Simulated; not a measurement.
A first try at harmonic frequencies at the relaxed geometry of CH₅GeNO, SMILES O=C[NH][GeH3], using the Python package of the program (0.2.0).

The cells in order, each with its output:

In [1]:
```python
import itertools

import dft as az
from ase import Atoms
from ase.data import atomic_numbers, covalent_radii
from ase.thermochemistry import IdealGasThermo
import numpy as np
```

In [2]:
```python
geometry_ang = [
    ("O", (1.5018, -1.3944, 0.3372)),
    ("C", (1.586, -0.149, 0.1696)),
    ("N", (0.4167, 0.6404, -0.0512)),
    ("Ge", (-1.2908, -0.1166, -0.1045)),
    ("H", (2.5573, 0.3269, 0.1936)),
    ("H", (0.5132, 1.6707, -0.1872)),
    ("H", (-1.5889, -0.8107, 1.2489)),
    ("H", (-2.3404, 0.995, -0.3595)),
    ("H", (-1.355, -1.1623, -1.2469)),
]
geometry = az.Crystal.molecule()
for symbol, xyz in geometry_ang:
    geometry = geometry.atom(symbol, xyz)
```

In [3]:
```python
setup = (
    geometry.calculation()
    .basis(gaussian="def2-SVP")
    .functional("pbe0")
)
symbols = [site.symbol for site in geometry.cartesian_sites]
start = np.array([site.position_ang for site in geometry.cartesian_sites], dtype=float)
data = setup.relax(force_tolerance=0.003, max_steps=30).run(threads=1, pin="off").report
end = np.array(data["positions_ang"])
```

In [4]:
```python
# pairs closer than 1.2 times the sum of covalent radii, before or after
radius = [covalent_radii[atomic_numbers[s]] for s in symbols]
span = lambda where, i, j: np.linalg.norm(where[i] - where[j])
bonded = [(i, j) for i, j in itertools.combinations(range(len(symbols)), 2) if min(span(start, i, j), span(end, i, j)) < 1.2 * (radius[i] + radius[j])]
print("pair        before    after (A)")
for i, j in bonded:
    print(f"{symbols[i]}{i}-{symbols[j]}{j}".ljust(10), f"{span(start, i, j):8.4f} {span(end, i, j):8.4f}")
```
```text
pair        before    after (A)
O0-C1        1.2594   1.2117
C1-N2        1.4280   1.3549
C1-H4        1.0819   1.1173
N2-Ge3       1.8685   1.8701
N2-H5        1.0437   1.0136
Ge3-H6       1.5499   1.5322
Ge3-H7       1.5499   1.5386
Ge3-H8       1.5501   1.5322
```

In [5]:
```python
# same settings at the minimum
minimum = az.Crystal.molecule()
for symbol, place in zip(symbols, end):
    minimum = minimum.atom(symbol, place.tolist())
vibrating = minimum
vibrating = vibrating.basis(gaussian="def2-SVP")
vibrating = vibrating.functional("pbe0")
vibrating = vibrating.phonons(temperatures=(298.15, 498.15, 100))
vib = vibrating.run(threads=1, pin="off").report["vibrations"]
sums = vib["harmonic_sums"]
modes = [m["omega_inv_cm"] for m in sums["modes_at_gamma"] if m["rigid_motion"] == "no"]
for number, w in enumerate(modes, start=1):
    print(f"mode {number:2d} {w:9.1f} 1/cm {w / 8065.544 * 1000:8.2f} meV")
print("imaginary modes:", sum(w < 0 for w in modes), " zero-point energy:", round(sums["zero_point_energy_ev"], 4), "eV")
# rigid rotor and ideal gas, symmetry number taken as one
gas = IdealGasThermo(vib_energies=[w / 8065.544 for w in modes if w > 0], geometry="linear" if len(modes) == 3 * len(symbols) - 5 else "nonlinear",
                     atoms=Atoms(symbols, positions=end), symmetrynumber=1, spin=0.0)
print(f"H(298 K) - E = {gas.get_enthalpy(298.15, verbose=False):.4f} eV")
print(f"S(298 K, 1 bar) = {96485.33 * gas.get_entropy(298.15, 1e5, verbose=False):.1f} J/(mol K) with symmetry number 1")
```
```text
Traceback (most recent call last):
  File "<cell 5>", line 6, in <module>
    vibrating = vibrating.basis(gaussian="def2-SVP")
                ^^^^^^^^^^^^^^^
AttributeError: 'Crystal' object has no attribute 'basis'
```

Why does it end like this?

The fault: settings are called on the crystal, without .calculation(). The cap on steps that the faulty run carried goes too. The correction:

```diff
--- before
+++ after
@@
 start = np.array([site.position_ang for site in geometry.cartesian_sites], dtype=float)
-data = setup.relax(force_tolerance=0.003, max_steps=30).run(threads=1, pin="off").report
+data = setup.relax(force_tolerance=0.003).run(threads=1, pin="off").report
 end = np.array(data["positions_ang"])
@@
     minimum = minimum.atom(symbol, place.tolist())
-vibrating = minimum
+vibrating = minimum.calculation()
 vibrating = vibrating.basis(gaussian="def2-SVP")
```

Notebook, run cell by cell (the value of a cell's last expression is shown):

(earlier cells as before)

```python
setup = (
    geometry.calculation()
    .basis(gaussian="def2-SVP")
    .functional("pbe0")
)
symbols = [site.symbol for site in geometry.cartesian_sites]
start = np.array([site.position_ang for site in geometry.cartesian_sites], dtype=float)
data = setup.relax(force_tolerance=0.003).run(threads=1, pin="off").report
end = np.array(data["positions_ang"])
```

```python
# pairs closer than 1.2 times the sum of covalent radii, before or after
radius = [covalent_radii[atomic_numbers[s]] for s in symbols]
span = lambda where, i, j: np.linalg.norm(where[i] - where[j])
bonded = [(i, j) for i, j in itertools.combinations(range(len(symbols)), 2) if min(span(start, i, j), span(end, i, j)) < 1.2 * (radius[i] + radius[j])]
print("pair        before    after (A)")
for i, j in bonded:
    print(f"{symbols[i]}{i}-{symbols[j]}{j}".ljust(10), f"{span(start, i, j):8.4f} {span(end, i, j):8.4f}")
```

    pair        before    after (A)
    O0-C1        1.2594   1.2117
    C1-N2        1.4280   1.3549
    C1-H4        1.0819   1.1173
    N2-Ge3       1.8685   1.8701
    N2-H5        1.0437   1.0136
    Ge3-H6       1.5499   1.5322
    Ge3-H7       1.5499   1.5386
    Ge3-H8       1.5501   1.5322

```python
# same settings at the minimum
minimum = az.Crystal.molecule()
for symbol, place in zip(symbols, end):
    minimum = minimum.atom(symbol, place.tolist())
vibrating = minimum.calculation()
vibrating = vibrating.basis(gaussian="def2-SVP")
vibrating = vibrating.functional("pbe0")
vibrating = vibrating.phonons(temperatures=(298.15, 498.15, 100))
vib = vibrating.run(threads=1, pin="off").report["vibrations"]
sums = vib["harmonic_sums"]
modes = [m["omega_inv_cm"] for m in sums["modes_at_gamma"] if m["rigid_motion"] == "no"]
for number, w in enumerate(modes, start=1):
    print(f"mode {number:2d} {w:9.1f} 1/cm {w / 8065.544 * 1000:8.2f} meV")
print("imaginary modes:", sum(w < 0 for w in modes), " zero-point energy:", round(sums["zero_point_energy_ev"], 4), "eV")
# rigid rotor and ideal gas, symmetry number taken as one
gas = IdealGasThermo(vib_energies=[w / 8065.544 for w in modes if w > 0], geometry="linear" if len(modes) == 3 * len(symbols) - 5 else "nonlinear",
                     atoms=Atoms(symbols, positions=end), symmetrynumber=1, spin=0.0)
print(f"H(298 K) - E = {gas.get_enthalpy(298.15, verbose=False):.4f} eV")
print(f"S(298 K, 1 bar) = {96485.33 * gas.get_entropy(298.15, 1e5, verbose=False):.1f} J/(mol K) with symmetry number 1")
```

    mode  1     137.0 1/cm    16.99 meV
    mode  2     167.1 1/cm    20.72 meV
    mode  3     255.1 1/cm    31.63 meV
    mode  4     524.6 1/cm    65.04 meV
    mode  5     575.4 1/cm    71.34 meV
    mode  6     580.6 1/cm    71.99 meV
    mode  7     648.3 1/cm    80.38 meV
    mode  8     833.8 1/cm   103.38 meV
    mode  9     850.4 1/cm   105.44 meV
    mode 10     880.1 1/cm   109.12 meV
    mode 11     891.8 1/cm   110.57 meV
    mode 12    1043.4 1/cm   129.36 meV
    mode 13    1145.2 1/cm   141.99 meV
    mode 14    1388.9 1/cm   172.20 meV
    mode 15    1438.6 1/cm   178.36 meV
    mode 16    1839.2 1/cm   228.03 meV
    mode 17    2173.8 1/cm   269.52 meV
    mode 18    2197.4 1/cm   272.45 meV
    mode 19    2198.2 1/cm   272.55 meV
    mode 20    2967.7 1/cm   367.94 meV
    mode 21    3652.7 1/cm   452.88 meV
    imaginary modes: 0  zero-point energy: 1.6359 eV
    H(298 K) - E = 1.8139 eV
    S(298 K, 1 bar) = 317.1 J/(mol K) with symmetry number 1

The frequencies are harmonic and unscaled, in a modest basis. The entropy takes a symmetry number of 1; a symmetric molecule's is lower by R ln(sigma). Timing: 3.5 min on 1 thread of Arm Neoverse V1 (shared host), peak memory 0.34 GiB.
